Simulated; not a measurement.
Write a Python script for the Python package of the program (0.2.0) that makes a single point of Cs2NaScF6, space group Fm-3m. Settings: LDA, PAW, the default cutoff (420 eV here), 3×3×3 k-points, Fermi-Dirac smearing of 0.05 eV.

```
CELL_PARAMETERS angstrom
0.00000 4.49645 4.49645
4.49645 0.00000 4.49645
4.49645 4.49645 0.00000
ATOMIC_POSITIONS crystal
Cs 0.75000 0.75000 0.75000
Cs 0.25000 0.25000 0.25000
Na 0.50000 0.50000 0.50000
Sc 0.00000 0.00000 0.00000
F 0.77144 0.22856 0.22856
F 0.22856 0.22856 0.77144
F 0.22856 0.77144 0.77144
F 0.22856 0.77144 0.22856
F 0.77144 0.22856 0.77144
F 0.77144 0.77144 0.22856
```

The script, `scf_cs2nascf6.py`:
```python
'''Ground state of Cs2NaScF6 at the given structure.'''

from pathlib import Path
import warnings

import dft as az
import numpy as np


def main() -> None:
    warnings.simplefilter('ignore', az.DeckWarning)

    crystal = (
        az.Lattice.fcc(8.9929)
        .space_group(225)
        .atom('Cs', [0.25, 0.25, 0.75])
        .atom('Na', [0.5, 0.0, 0.0])
        .atom('Sc', [0.0, 0.0, 0.0])
        .atom('F', [0.22856, 0.0, 0.0])
        .primitive()
    )

    # settings of the run
    job = (
        crystal.calculation()
        .functional('lda')
        .kpoints(length=16)
        .occupations(az.OccupationsMethod.FERMI_DIRAC, width=0.05)
        .mixing('msr1', ndim=12, beta=0.6)
        .scf(max_iterations=80, lower_state_search='light')
        .density()
        .potential()
        .electron_localization_function()
        .output_files(volumetric_format='npy')
        .band_table()
    )
    result = job.run(threads=1, backend='cpu')
    report = result.report

    print(f'free energy      {report["free_energy_ev"]:.5f} eV')
    print(f'per atom         {report["free_energy_ev"] / len(result.lattice.sites):.5f} eV')
    print(f'SCF iterations   {report["n_iterations"]}  (converged: {report["converged"]})')

    folder = Path(result.write_results('fields'))
    for name in sorted(p.name for p in folder.glob('*.npy')):
        field = np.load(folder / name)
        print(f'{name:16s} {str(field.shape):16s} min {field.min():10.4f}  mean {field.mean():10.4f}  max {field.max():10.4f}')

    print('band  energy (eV)  occupation, at k =', report['kpoints_frac'][0])
    for band, (e, occ) in enumerate(zip(report['eigenvalues_ev'][0], report['occupations'][0]), start=1):
        print(f'{band:4d} {e:12.4f} {occ:9.4f}')

    terms = report['components']
    print({name: round(terms[name], 3) for name in ('e_kinetic', 'e_hartree', 'e_xc', 'e_local', 'e_nonlocal')})


if __name__ == '__main__':
    main()
```

Output of `python scf_cs2nascf6.py`:
```text
free energy      -19344.55180 eV
per atom         -1934.45518 eV
SCF iterations   7  (converged: True)
elf.npy          (45, 45, 45)     min     0.0001  mean     0.2995  max     0.8955
rho.npy          (45, 45, 45)     min    -0.0289  mean     0.4400  max    19.7695
v_es.npy         (45, 45, 45)     min   -86.8131  mean     3.4858  max    10.1469
v_tot.npy        (45, 45, 45)     min  -111.8023  mean    -5.9129  max     4.7655
band  energy (eV)  occupation, at k = [0.0, 0.0, 0.0]
   1     -45.1319    2.0000
   2     -43.7846    2.0000
   3     -22.8961    2.0000
   4     -22.8961    2.0000
   5     -22.8961    2.0000
   6     -17.7013    2.0000
   7     -17.7013    2.0000
   8     -17.7013    2.0000
   9     -17.4745    2.0000
  10     -17.1682    2.0000
  11     -17.1682    2.0000
  12     -16.8088    2.0000
  13     -16.8088    2.0000
  14     -16.8088    2.0000
  15     -15.4096    2.0000
  16     -15.3730    2.0000
  17      -2.9015    2.0000
  18      -2.9015    2.0000
  19      -2.9015    2.0000
  20      -2.3826    2.0000
  21      -2.3826    2.0000
  22      -2.3826    2.0000
  23      -0.4958    2.0000
  24       0.0925    2.0000
  25       0.0925    2.0000
  26       0.6488    2.0000
  27       0.6488    2.0000
  28       0.6488    2.0000
  29       0.9137    2.0000
  30       0.9137    2.0000
  31       0.9137    2.0000
  32       1.1477    2.0000
  33       1.1477    2.0000
  34       1.1477    2.0000
  35       1.5065    2.0000
  36       1.5065    2.0000
  37       1.5065    2.0000
  38       1.5950    2.0000
  39       1.5950    2.0000
  40       1.5950    2.0000
  41       8.3608    0.0000
  42       8.3608    0.0000
  43       8.3608    0.0000
  44       8.4113    0.0000
  45       9.7950    0.0000
  46       9.7950    0.0000
  47      10.4997    0.0000
  48      10.4997    0.0000
  49      10.4997    0.0000
  50      10.8465    0.0000
{'e_kinetic': 1896.317, 'e_hartree': 2547.795, 'e_xc': -957.902, 'e_local': -6752.719, 'e_nonlocal': 715.542}
```

What to keep in mind:
- These settings explore the input space; cutoff and mesh may be short of convergence.
- No spin polarisation was allowed.
- The energy terms are those on the plane-wave grid, with the one-centre PAW part apart; the terms shown are only some of the summands, so they needn't add up to F.
- The computed bands are complete only to about 5.9 eV above the Fermi level.
- Densities and potentials on the grid are those of the valence electrons, and inside the cores they hang on the potentials used.
- This cell is a computed structure, which may not be the phase found in nature.
- Levels are Kohn-Sham eigenvalues on this mesh, without spin-orbit coupling.
- Cost: of the order of 4 core-seconds.

(Lines on the test bed's own set-up are left out of the output.)
